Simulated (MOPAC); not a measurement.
# PM6-D3 run of Ge2H5O (SMILES [OH][GeH][GeH3])

Wanted: a geometry optimisation of Ge2H5O. 

Program for the calculation: MOPAC 23.2.5.

10 further runs of the same task are left out: 10 set aside as unsound or not needed.

### Step 1. The structure to begin with

The species is Ge2H5O (8 atoms), meant as a doublet with charge 0. As SMILES, `[OH][GeH][GeH3]`. All atoms were displaced at random from a relaxed shape. The run starts from this shape.

Bond lengths: O1–Ge2 1.786 Å, Ge2–Ge3 2.437 Å, O1–H4 0.982 Å, Ge2–H5 1.589 Å, Ge3–H6 1.575 Å, Ge3–H7 1.540 Å, Ge3–H8 1.508 Å. Angles: O1–Ge2–Ge3 104.9°, O1–Ge2–H5 106.6°, Ge3–Ge2–H5 113.6°, Ge2–O1–H4 112.7°, Ge2–Ge3–H6 107.2°, Ge2–Ge3–H7 112.4°, Ge2–Ge3–H8 109.0°, H6–Ge3–H7 108.3°, H6–Ge3–H8 108.3°, H7–Ge3–H8 111.4°.

### Step 2. A structure relaxation at PM6-D3

Contents of ge2h5o.mop:

```
GRADIENTS UHF CHARGE=0 DISP CYCLES=300 DOUBLET BONDS GNORM=0.01 EF PM6-D3 AUX(PRECISION=6) T=10M THREADS=1
Ge2H5O

O     -1.182667     0.271767    -1.704777
Ge    -0.051751     1.036938    -0.553270
Ge     0.217507    -0.594992     1.236118
H     -1.077217     0.610110    -2.620133
H      1.287699     1.327869    -1.356320
H      1.223089     0.019486     2.280325
H      0.798641    -1.928194     0.730938
H     -1.111173    -0.797340     1.920073
```

Launch:

```console
$ mopac ge2h5o.mop
```

ge2h5o.out:

```text
MOPAC v23.2.5
PM6-D3 CALCULATION RESULTS

 *  PM6-D3     - CORRECT DISPERSION USING D3 METHOD
 *  DOUBLET    - SPIN STATE DEFINED AS A DOUBLET
 *  UHF        - UNRESTRICTED HARTREE-FOCK CALCULATION
 *
 *
 *
 *                 CHARGE ON SYSTEM = 0
 *
 *
 *
 *  EF         - USE EF ROUTINE FOR MINIMUM SEARCH
 *  THREADS=1  - MULTI-THREADING NOT USED
 *  CYCLES=    - DO A MAXIMUM OF 300 STEPS
 *  GNORM      - EXIT WHEN GRADIENT NORM DROPS BELOW 0.010
 *  AUX        - OUTPUT AUXILIARY INFORMATION
 *  GRADIENTS  - ALL GRADIENTS TO BE PRINTED
 *  DISP       - PRINT DISPERSION AND HYDROGEN BOND ENERGIES
 *  BONDS      - FINAL BOND-ORDER MATRIX TO BE PRINTED
GRADIENTS UHF CHARGE=0 DISP CYCLES=300 DOUBLET BONDS GNORM=0.01 EF PM6-D3 AUX(PRECISION=6) T=10M THREADS=1
 Ge2H5O

   ATOM   CHEMICAL          X               Y               Z
  NUMBER   SYMBOL      (ANGSTROMS)     (ANGSTROMS)     (ANGSTROMS)

     1       O         -1.18266700  *   0.27176700  *  -1.70477700  *
     2      Ge         -0.05175100  *   1.03693800  *  -0.55327000  *
     3      Ge          0.21750700  *  -0.59499200  *   1.23611800  *
     4       H         -1.07721700  *   0.61011000  *  -2.62013300  *
     5       H          1.28769900  *   1.32786900  *  -1.35632000  *
     6       H          1.22308900  *   0.01948600  *   2.28032500  *
     7       H          0.79864100  *  -1.92819400  *   0.73093800  *
     8       H         -1.11117300  *  -0.79734000  *   1.92007300  *

          CARTESIAN COORDINATES

    NO.       ATOM           X           Y           Z

     1         O         -1.1827      0.2718     -1.7048
     2        Ge         -0.0518      1.0369     -0.5533
     3        Ge          0.2175     -0.5950      1.2361
     4         H         -1.0772      0.6101     -2.6201
     5         H          1.2877      1.3279     -1.3563
     6         H          1.2231      0.0195      2.2803
     7         H          0.7986     -1.9282      0.7309
     8         H         -1.1112     -0.7973      1.9201

           Empirical Formula: H5 O Ge2  =     8 atoms

      MOLECULAR POINT GROUP   :   C1

 DOUBLET STATE CALCULATION

          UHF CALCULATION, NO. OF ALPHA ELECTRONS =   10
                           NO. OF BETA  ELECTRONS =    9

          Geometry optimization using EF

          DIAGONAL MATRIX USED AS START HESSIAN

 CYCLE:     1 TIME:   0.008 TIME LEFT: 10.00M  GRAD.:    66.464 HEAT: 0.5766874
 CYCLE:     2 TIME:   0.000 TIME LEFT: 10.00M  GRAD.:    70.758 HEAT: 0.1141381
 CYCLE:     3 TIME:   0.000 TIME LEFT: 10.00M  GRAD.:    52.984 HEAT: -1.872881
 CYCLE:     4 TIME:   0.000 TIME LEFT: 10.00M  GRAD.:    44.936 HEAT: -2.527515
 CYCLE:     5 TIME:   0.008 TIME LEFT: 10.00M  GRAD.:    14.299 HEAT: -3.762704
 CYCLE:     6 TIME:   0.000 TIME LEFT: 10.00M  GRAD.:    11.143 HEAT: -4.034712
 CYCLE:     7 TIME:   0.000 TIME LEFT: 10.00M  GRAD.:     8.033 HEAT: -4.311188
 CYCLE:     8 TIME:   0.000 TIME LEFT: 10.00M  GRAD.:     6.196 HEAT: -4.412413
 CYCLE:     9 TIME:   0.008 TIME LEFT: 10.00M  GRAD.:     5.965 HEAT: -4.524586
 CYCLE:    10 TIME:   0.000 TIME LEFT: 10.00M  GRAD.:     6.021 HEAT: -4.670345
 CYCLE:    11 TIME:   0.000 TIME LEFT: 10.00M  GRAD.:     5.247 HEAT: -4.754431
 CYCLE:    12 TIME:   0.000 TIME LEFT: 10.00M  GRAD.:     5.052 HEAT: -4.794301
 CYCLE:    13 TIME:   0.008 TIME LEFT: 10.00M  GRAD.:     5.060 HEAT: -4.825510
 CYCLE:    14 TIME:   0.000 TIME LEFT: 10.00M  GRAD.:     5.323 HEAT: -4.879775
 CYCLE:    15 TIME:   0.000 TIME LEFT: 10.00M  GRAD.:     4.211 HEAT: -4.929712
 CYCLE:    16 TIME:   0.000 TIME LEFT: 10.00M  GRAD.:     3.466 HEAT: -4.974680
 CYCLE:    17 TIME:   0.008 TIME LEFT: 10.00M  GRAD.:     1.634 HEAT: -4.986336
 CYCLE:    18 TIME:   0.000 TIME LEFT: 10.00M  GRAD.:     1.087 HEAT: -4.989633
 CYCLE:    19 TIME:   0.000 TIME LEFT: 10.00M  GRAD.:     0.985 HEAT: -4.992876
 CYCLE:    20 TIME:   0.000 TIME LEFT: 10.00M  GRAD.:     1.171 HEAT: -4.999526
 CYCLE:    21 TIME:   0.008 TIME LEFT: 10.00M  GRAD.:     1.086 HEAT: -5.002941
 CYCLE:    22 TIME:   0.000 TIME LEFT: 10.00M  GRAD.:     0.698 HEAT: -5.005150
 CYCLE:    23 TIME:   0.000 TIME LEFT: 10.00M  GRAD.:     0.605 HEAT: -5.006209
 CYCLE:    24 TIME:   0.008 TIME LEFT: 10.00M  GRAD.:     0.525 HEAT: -5.006955
 CYCLE:    25 TIME:   0.000 TIME LEFT: 10.00M  GRAD.:     0.411 HEAT: -5.009193
 CYCLE:    26 TIME:   0.000 TIME LEFT: 10.00M  GRAD.:     0.374 HEAT: -5.010257
 CYCLE:    27 TIME:   0.000 TIME LEFT: 10.00M  GRAD.:     0.393 HEAT: -5.011307
 CYCLE:    28 TIME:   0.008 TIME LEFT: 10.00M  GRAD.:     0.289 HEAT: -5.011553
 CYCLE:    29 TIME:   0.000 TIME LEFT: 10.00M  GRAD.:     0.263 HEAT: -5.011840
 CYCLE:    30 TIME:   0.000 TIME LEFT: 10.00M  GRAD.:     0.240 HEAT: -5.012389
 CYCLE:    31 TIME:   0.000 TIME LEFT: 10.00M  GRAD.:     0.191 HEAT: -5.012689
 CYCLE:    32 TIME:   0.008 TIME LEFT: 10.00M  GRAD.:     0.200 HEAT: -5.012673
 CYCLE:    33 TIME:   0.000 TIME LEFT: 10.00M  GRAD.:     0.110 HEAT: -5.012852
 CYCLE:    34 TIME:   0.000 TIME LEFT: 10.00M  GRAD.:     0.101 HEAT: -5.012867
 CYCLE:    35 TIME:   0.000 TIME LEFT: 10.00M  GRAD.:     0.226 HEAT: -5.012962
 CYCLE:    36 TIME:   0.008 TIME LEFT: 10.00M  GRAD.:     0.105 HEAT: -5.013041
 CYCLE:    37 TIME:   0.000 TIME LEFT: 10.00M  GRAD.:     0.098 HEAT: -5.013057
 CYCLE:    38 TIME:   0.000 TIME LEFT: 10.00M  GRAD.:     0.083 HEAT: -5.013086
 CYCLE:    39 TIME:   0.000 TIME LEFT: 10.00M  GRAD.:     0.101 HEAT: -5.013115
 CYCLE:    40 TIME:   0.008 TIME LEFT: 10.00M  GRAD.:     0.092 HEAT: -5.013133
 CYCLE:    41 TIME:   0.000 TIME LEFT: 10.00M  GRAD.:     0.138 HEAT: -5.013026
 CYCLE:    42 TIME:   0.000 TIME LEFT: 10.00M  GRAD.:     0.051 HEAT: -5.013174
 CYCLE:    43 TIME:   0.000 TIME LEFT: 10.00M  GRAD.:     0.046 HEAT: -5.013165
 CYCLE:    44 TIME:   0.008 TIME LEFT: 10.00M  GRAD.:     0.037 HEAT: -5.013157
 CYCLE:    45 TIME:   0.000 TIME LEFT: 10.00M  GRAD.:     0.034 HEAT: -5.013163
 CYCLE:    46 TIME:   0.000 TIME LEFT: 10.00M  GRAD.:     0.115 HEAT: -5.013177
 CYCLE:    47 TIME:   0.000 TIME LEFT: 10.00M  GRAD.:     0.047 HEAT: -5.013180
 CYCLE:    48 TIME:   0.008 TIME LEFT: 10.00M  GRAD.:     0.031 HEAT: -5.013182
 CYCLE:    49 TIME:   0.000 TIME LEFT: 10.00M  GRAD.:     0.034 HEAT: -5.013189
 CYCLE:    50 TIME:   0.000 TIME LEFT: 10.00M  GRAD.:     0.041 HEAT: -5.013203
 CYCLE:    51 TIME:   0.000 TIME LEFT: 10.00M  GRAD.:     0.081 HEAT: -5.013211
 CYCLE:    52 TIME:   0.008 TIME LEFT: 10.00M  GRAD.:     0.112 HEAT: -5.013251
 CYCLE:    53 TIME:   0.000 TIME LEFT: 10.00M  GRAD.:     0.204 HEAT: -5.013224
 CYCLE:    54 TIME:   0.000 TIME LEFT: 10.00M  GRAD.:     0.126 HEAT: -5.013350
 CYCLE:    55 TIME:   0.000 TIME LEFT: 10.00M  GRAD.:     0.195 HEAT: -5.013150
 CYCLE:    56 TIME:   0.008 TIME LEFT: 10.00M  GRAD.:     0.096 HEAT: -5.013474
 CYCLE:    57 TIME:   0.000 TIME LEFT: 10.00M  GRAD.:     0.131 HEAT: -5.013588
 CYCLE:    58 TIME:   0.000 TIME LEFT: 10.00M  GRAD.:     0.288 HEAT: -5.013867
 CYCLE:    59 TIME:   0.000 TIME LEFT: 10.00M  GRAD.:     0.156 HEAT: -5.014048
 CYCLE:    60 TIME:   0.008 TIME LEFT: 10.00M  GRAD.:     0.165 HEAT: -5.014458
 CYCLE:    61 TIME:   0.000 TIME LEFT: 10.00M  GRAD.:     0.808 HEAT: -5.014960
 CYCLE:    62 TIME:   0.000 TIME LEFT: 10.00M  GRAD.:     0.287 HEAT: -5.016159
 CYCLE:    63 TIME:   0.008 TIME LEFT: 10.00M  GRAD.:     0.338 HEAT: -5.017882
 CYCLE:    64 TIME:   0.000 TIME LEFT: 10.00M  GRAD.:     0.284 HEAT: -5.019689
 CYCLE:    65 TIME:   0.000 TIME LEFT: 10.00M  GRAD.:     0.517 HEAT: -5.021215
 CYCLE:    66 TIME:   0.008 TIME LEFT: 10.00M  GRAD.:     1.569 HEAT: -5.023543
 CYCLE:    67 TIME:   0.000 TIME LEFT: 10.00M  GRAD.:     3.990 HEAT: -5.016164
 CYCLE:    68 TIME:   0.016 TIME LEFT: 10.00M  GRAD.:     2.159 HEAT: -5.026182
 CYCLE:    69 TIME:   0.000 TIME LEFT: 10.00M  GRAD.:     0.922 HEAT: -5.030634
 CYCLE:    70 TIME:   0.000 TIME LEFT: 10.00M  GRAD.:     0.884 HEAT: -5.033190
 CYCLE:    71 TIME:   0.008 TIME LEFT: 10.00M  GRAD.:     0.866 HEAT: -5.034868
 CYCLE:    72 TIME:   0.000 TIME LEFT: 10.00M  GRAD.:     0.859 HEAT: -5.037759
 CYCLE:    73 TIME:   0.000 TIME LEFT: 10.00M  GRAD.:     0.778 HEAT: -5.042199
 CYCLE:    74 TIME:   0.000 TIME LEFT: 10.00M  GRAD.:     2.236 HEAT: -5.048741
 CYCLE:    75 TIME:   0.008 TIME LEFT: 10.00M  GRAD.:     2.278 HEAT: -5.050034
 CYCLE:    76 TIME:   0.008 TIME LEFT: 10.00M  GRAD.:     0.800 HEAT: -5.059030
 CYCLE:    77 TIME:   0.000 TIME LEFT: 10.00M  GRAD.:     0.351 HEAT: -5.058652
 CYCLE:    78 TIME:   0.000 TIME LEFT: 10.00M  GRAD.:     0.332 HEAT: -5.061047
 CYCLE:    79 TIME:   0.000 TIME LEFT: 10.00M  GRAD.:     0.488 HEAT: -5.064050
 CYCLE:    80 TIME:   0.008 TIME LEFT: 10.00M  GRAD.:     1.933 HEAT: -5.066010
 CYCLE:    81 TIME:   0.000 TIME LEFT: 10.00M  GRAD.:     0.693 HEAT: -5.066171
 CYCLE:    82 TIME:   0.000 TIME LEFT: 10.00M  GRAD.:     0.262 HEAT: -5.067828
 CYCLE:    83 TIME:   0.008 TIME LEFT: 10.00M  GRAD.:     2.599 HEAT: -5.066952
 CYCLE:    84 TIME:   0.000 TIME LEFT: 10.00M  GRAD.:     0.511 HEAT: -5.069226
 CYCLE:    85 TIME:   0.000 TIME LEFT: 10.00M  GRAD.:     0.336 HEAT: -5.069540
 CYCLE:    86 TIME:   0.000 TIME LEFT: 10.00M  GRAD.:     0.506 HEAT: -5.069460
 CYCLE:    87 TIME:   0.008 TIME LEFT: 10.00M  GRAD.:     0.087 HEAT: -5.069663
 CYCLE:    88 TIME:   0.000 TIME LEFT: 10.00M  GRAD.:     0.079 HEAT: -5.069671
 CYCLE:    89 TIME:   0.000 TIME LEFT: 10.00M  GRAD.:     0.067 HEAT: -5.069676
 CYCLE:    90 TIME:   0.000 TIME LEFT: 10.00M  GRAD.:     0.060 HEAT: -5.069684
 CYCLE:    91 TIME:   0.008 TIME LEFT: 10.00M  GRAD.:     0.056 HEAT: -5.069682
 CYCLE:    92 TIME:   0.000 TIME LEFT: 10.00M  GRAD.:     0.057 HEAT: -5.069678
 CYCLE:    93 TIME:   0.000 TIME LEFT: 10.00M  GRAD.:     0.058 HEAT: -5.069679
 CYCLE:    94 TIME:   0.000 TIME LEFT: 10.00M  GRAD.:     0.058 HEAT: -5.069677
 CYCLE:    95 TIME:   0.008 TIME LEFT: 10.00M  GRAD.:     0.056 HEAT: -5.069677
 CYCLE:    96 TIME:   0.000 TIME LEFT: 10.00M  GRAD.:     0.090 HEAT: -5.069669
 CYCLE:    97 TIME:   0.000 TIME LEFT: 10.00M  GRAD.:     0.064 HEAT: -5.069673
 CYCLE:    98 TIME:   0.000 TIME LEFT: 10.00M  GRAD.:     0.055 HEAT: -5.069672
 CYCLE:    99 TIME:   0.008 TIME LEFT: 10.00M  GRAD.:     0.054 HEAT: -5.069672
 CYCLE:   100 TIME:   0.000 TIME LEFT: 10.00M  GRAD.:     0.053 HEAT: -5.069672

 HEAT OF FORMATION IS ESSENTIALLY STATIONARY

 -------------------------------------------------------------------------------
 GRADIENTS UHF CHARGE=0 DISP CYCLES=300 DOUBLET BONDS GNORM=0.01 EF PM6-D3 AUX(PRECISION=6) T=10M THREADS=1
 Ge2H5O

     GEOMETRY OPTIMISED USING EIGENVECTOR FOLLOWING (EF).
     SCF FIELD WAS ACHIEVED

                              PM6-D3 CALCULATION

          FINAL HEAT OF FORMATION =         -5.06967 KCAL/MOL =     -21.21151 KJ/MOL

          TOTAL ENERGY            =     -11957.31188 KCAL/MOL = ELECTRONIC ENERGY + CORE-CORE REPULSION
          ENERGY OF ATOMS         =      11953.40928 KCAL/MOL
                              SUM =         -3.90259 KCAL/MOL
          DISPERSION ENERGY       =         -1.16708 KCAL/MOL
                              SUM =         -5.06967 KCAL/MOL = FINAL HEAT OF FORMATION

          TOTAL ENERGY            =       -518.51812 EV
          ELECTRONIC ENERGY       =      -1255.36045 EV
          CORE-CORE REPULSION     =        736.84233 EV
          COSMO AREA              =        126.40 SQUARE ANGSTROMS
          COSMO VOLUME            =        118.64 CUBIC ANGSTROMS

          GRADIENT NORM           =          0.05307          =       0.01876 PER ATOM
          IONIZATION POTENTIAL    =          7.297596 EV
          ALPHA SOMO LUMO (EV)    =         -7.298 -0.418
          BETA  SOMO LUMO (EV)    =        -10.220 -1.308
          NO. OF ALPHA ELECTRONS  =         10
          NO. OF BETA  ELECTRONS  =          9
          MOLECULAR WEIGHT        =        166.2189         POINT GROUP:  C1

          MOLECULAR DIMENSIONS (Angstroms)

            Atom       Atom       Distance
            H     6    H     4     5.43331
            H     8    H     5     4.13571
            O     1    H     7     2.30388

          SCF CALCULATIONS        =        111

          WALL-CLOCK TIME         =      0.234 SECONDS
          COMPUTATION TIME        =      0.239 SECONDS

       FINAL  POINT  AND  DERIVATIVES

   PARAMETER     ATOM    TYPE            VALUE        GRADIENT
      1          1  O    CARTESIAN X    -1.300417      0.007032  KCAL/ANGSTROM
      2          1  O    CARTESIAN Y     0.460666     -0.008771  KCAL/ANGSTROM
      3          1  O    CARTESIAN Z    -1.601214     -0.013909  KCAL/ANGSTROM
      4          2 Ge    CARTESIAN X     0.084664     -0.015539  KCAL/ANGSTROM
      5          2 Ge    CARTESIAN Y     0.947222     -0.001819  KCAL/ANGSTROM
      6          2 Ge    CARTESIAN Z    -0.632844      0.004811  KCAL/ANGSTROM
      7          3 Ge    CARTESIAN X     0.218735     -0.007161  KCAL/ANGSTROM
      8          3 Ge    CARTESIAN Y    -0.599457     -0.005948  KCAL/ANGSTROM
      9          3 Ge    CARTESIAN Z     1.276156     -0.003832  KCAL/ANGSTROM
     10          4  H    CARTESIAN X    -1.507334      0.009849  KCAL/ANGSTROM
     11          4  H    CARTESIAN Y     0.620514     -0.007032  KCAL/ANGSTROM
     12          4  H    CARTESIAN Z    -2.478510     -0.012805  KCAL/ANGSTROM
     13          5  H    CARTESIAN X     1.232023     -0.005252  KCAL/ANGSTROM
     14          5  H    CARTESIAN Y     1.304305      0.025126  KCAL/ANGSTROM
     15          5  H    CARTESIAN Z    -1.523935      0.012554  KCAL/ANGSTROM
     16          6  H    CARTESIAN X     0.659933      0.018662  KCAL/ANGSTROM
     17          6  H    CARTESIAN Y     0.216287      0.004856  KCAL/ANGSTROM
     18          6  H    CARTESIAN Z     2.487419     -0.002884  KCAL/ANGSTROM
     19          7  H    CARTESIAN X     1.224012     -0.003904  KCAL/ANGSTROM
     20          7  H    CARTESIAN Y    -1.692634     -0.014702  KCAL/ANGSTROM
     21          7  H    CARTESIAN Z     0.925258     -0.001381  KCAL/ANGSTROM
     22          8  H    CARTESIAN X    -1.186564     -0.003687  KCAL/ANGSTROM
     23          8  H    CARTESIAN Y    -1.169887      0.008290  KCAL/ANGSTROM
     24          8  H    CARTESIAN Z     1.467554      0.017446  KCAL/ANGSTROM

   ATOM   CHEMICAL          X               Y               Z
  NUMBER   SYMBOL      (ANGSTROMS)     (ANGSTROMS)     (ANGSTROMS)

     1       O         -1.30041718  *   0.46066560  *  -1.60121431  *
     2      Ge          0.08466409  *   0.94722243  *  -0.63284395  *
     3      Ge          0.21873503  *  -0.59945738  *   1.27615639  *
     4       H         -1.50733416  *   0.62051433  *  -2.47850964  *
     5       H          1.23202332  *   1.30430544  *  -1.52393510  *
     6       H          0.65993306  *   0.21628716  *   2.48741850  *
     7       H          1.22401233  *  -1.69263394  *   0.92525847  *
     8       H         -1.18656433  *  -1.16988669  *   1.46755373  *

                             CARTESIAN COORDINATES

   1    O       -1.300417181     0.460665605    -1.601214305
   2   Ge        0.084664089     0.947222428    -0.632843953
   3   Ge        0.218735034    -0.599457377     1.276156392
   4    H       -1.507334162     0.620514329    -2.478509641
   5    H        1.232023315     1.304305436    -1.523935098
   6    H        0.659933058     0.216287157     2.487418502
   7    H        1.224012330    -1.692633941     0.925258475
   8    H       -1.186564329    -1.169886694     1.467553734

           Empirical Formula: H5 O Ge2  =     8 atoms

      MOLECULAR POINT GROUP   :   C1

          ALPHA EIGENVALUES
 -28.67936 -19.65749 -18.73299 -16.11749 -12.95823 -12.40838 -12.24205 -12.09518
 -10.45993  -7.29760  -0.41843   0.61959   2.33287   2.45702   2.66854   3.43379
   6.13033

           BETA EIGENVALUES
 -28.29226 -19.51729 -18.63443 -15.88455 -12.44052 -12.22133 -12.08690 -11.90074
 -10.22036  -1.30815  -0.21290   0.95827   2.39252   2.47133   2.80869   3.49736
   6.22677

              NET ATOMIC CHARGES AND DIPOLE CONTRIBUTIONS

  ATOM NO.   TYPE          CHARGE      No. of ELECS.   s-Pop       p-Pop
    1          O          -0.702939        6.7029     1.67632     5.02662
    2         Ge           0.376294        3.6237     1.30521     2.31849
    3         Ge          -0.475221        4.4752     1.23091     3.24431
    4          H           0.334692        0.6653     0.66531
    5          H           0.035445        0.9646     0.96455
    6          H           0.139622        0.8604     0.86038
    7          H           0.135599        0.8644     0.86440
    8          H           0.156509        0.8435     0.84349
 DIPOLE           X         Y         Z       TOTAL
 POINT-CHG.     2.179     0.908     0.480     2.409
 HYBRID        -0.225    -0.740    -1.059     1.312
 SUM            1.953     0.167    -0.580     2.044

          ATOMIC ORBITAL ELECTRON POPULATIONS

     Atom    s        px        py        pz
    1  O   1.67632   1.72203   1.84915   1.45544
    2 Ge   1.30521   0.69255   0.81983   0.80611
    3 Ge   1.23091   1.11242   1.07038   1.06151
    4  H   0.66531
    5  H   0.96455
    6  H   0.86038
    7  H   0.86440
    8  H   0.84349

                    (SZ)    =    0.500000
                    (S**2)  =    0.751217

          ATOMIC ORBITAL SPIN POPULATIONS

    Atom   Total    s     px     py     pz
         Atomic
    1  O  0.1057  0.006 -0.001  0.092  0.010
    2 Ge  0.8086  0.103  0.109  0.479  0.117
    3 Ge  0.0562  0.005 -0.001  0.025  0.027
    4  H -0.0041 -0.004
    5  H  0.0198  0.020
    6  H -0.0020 -0.002
    7  H  0.0164  0.016
    8  H -0.0007 -0.001

          BONDING CONTRIBUTION OF EACH ALPHA M.O.

  0.6525  0.7962  0.8878  0.7128  0.1522  0.6730  0.7714  0.8096  0.8915  0.2329
 -0.9889 -0.7540 -0.9728 -0.9664 -1.0096 -0.9988 -0.8893

          BONDING CONTRIBUTION OF EACH BETA  M.O.

  0.6702  0.8413  0.8977  0.7433  0.8300  0.6653  0.8109  0.4674  0.9861 -0.5328
 -0.8453 -0.7565 -0.9631 -0.9652 -0.9634 -0.9922 -0.8937

            (VALENCIES)   BOND ORDERS

     1  O     (1.880)     2 Ge 0.904     4  H 0.891     5  H 0.025

     2 Ge     (3.529)     5  H 0.950     3 Ge 0.930     1  O 0.904

     3 Ge     (3.922)     6  H 0.998     8  H 0.995     7  H 0.994     2 Ge 0.930     5  H 0.023     4  H 0.010

     4  H     (0.888)     1  O 0.891     3 Ge 0.010

     5  H     (0.999)     2 Ge 0.950     1  O 0.025     3 Ge 0.023

     6  H     (0.981)     3 Ge 0.998

     7  H     (0.982)     3 Ge 0.994

     8  H     (0.976)     3 Ge 0.995

 *                    *
 * JOB ENDED NORMALLY *
 *                    *

 TOTAL JOB TIME:             0.24 SECONDS

 == MOPAC DONE ==
```

Wall time 0.26 s (1 thread of Arm Neoverse N1, shared host).

The path in brief:

```
step  energy from the first frame kept (eV)  largest force (eV/Å)
   0                                 0.0000                1.5669
   4                                -0.1882                0.4070
   8                                -0.2212                0.1743
  12                                -0.2343                0.1616
  16                                -0.2412                0.0418
  20                                -0.2420                0.0280
  24                                -0.2422                0.0111
  28                                -0.2423                0.0057
  32                                -0.2424                0.0030
  36                                -0.2424                0.0030
  40                                -0.2424                0.0032
  44                                -0.2424                0.0008
  48                                -0.2424                0.0008
  52                                -0.2424                0.0049
  56                                -0.2424                0.0035
  60                                -0.2425                0.0195
  64                                -0.2427                0.0123
  68                                -0.2432                0.0220
  72                                -0.2437                0.0166
  76                                -0.2444                0.0093
  80                                -0.2447                0.0177
  84                                -0.2448                0.0068
  88                                -0.2449                0.0013
  92                                -0.2449                0.0013
  96                                -0.2449                0.0012
  99                                -0.2449                0.0012
```

After the run. Bond lengths: O1–Ge2 1.759 Å, Ge2–Ge3 2.461 Å, O1–H4 0.915 Å, Ge2–H5 1.496 Å, Ge3–H6 1.526 Å, Ge3–H7 1.526 Å, Ge3–H8 1.529 Å. Angles: O1–Ge2–Ge3 107.2°, O1–Ge2–H5 110.0°, Ge3–Ge2–H5 124.8°, Ge2–O1–H4 131.1°, Ge2–Ge3–H6 107.2°, Ge2–Ge3–H7 107.9°, Ge2–Ge3–H8 106.4°, H6–Ge3–H7 112.0°, H6–Ge3–H8 111.5°, H7–Ge3–H8 111.5°.

### Step 3. Outcome

At PM6-D3:

```
                  quantity          value
   total energy at the end   -19.05519 Eh
             dipole moment         2.04 D
HOMO energy (over α and β)       -7.30 eV
LUMO energy (over α and β)       -1.31 eV
         dispersion energy   -4.88 kJ/mol
         heat of formation  -5.1 kcal/mol
                      ⟨S²⟩          0.751
```

In words: At the final geometry: Bond lengths: O1–Ge2 1.759 Å, Ge2–Ge3 2.461 Å, O1–H4 0.915 Å, Ge2–H5 1.496 Å, Ge3–H6 1.526 Å, Ge3–H7 1.526 Å, Ge3–H8 1.529 Å. Angles: O1–Ge2–Ge3 107.2°, O1–Ge2–H5 110.0°, Ge3–Ge2–H5 124.8°, Ge2–O1–H4 131.1°, Ge2–Ge3–H6 107.2°, Ge2–Ge3–H7 107.9°, Ge2–Ge3–H8 106.4°, H6–Ge3–H7 112.0°, H6–Ge3–H8 111.5°, H7–Ge3–H8 111.5°. The optimisation took 99 steps and changed the energy by -0.245 eV.
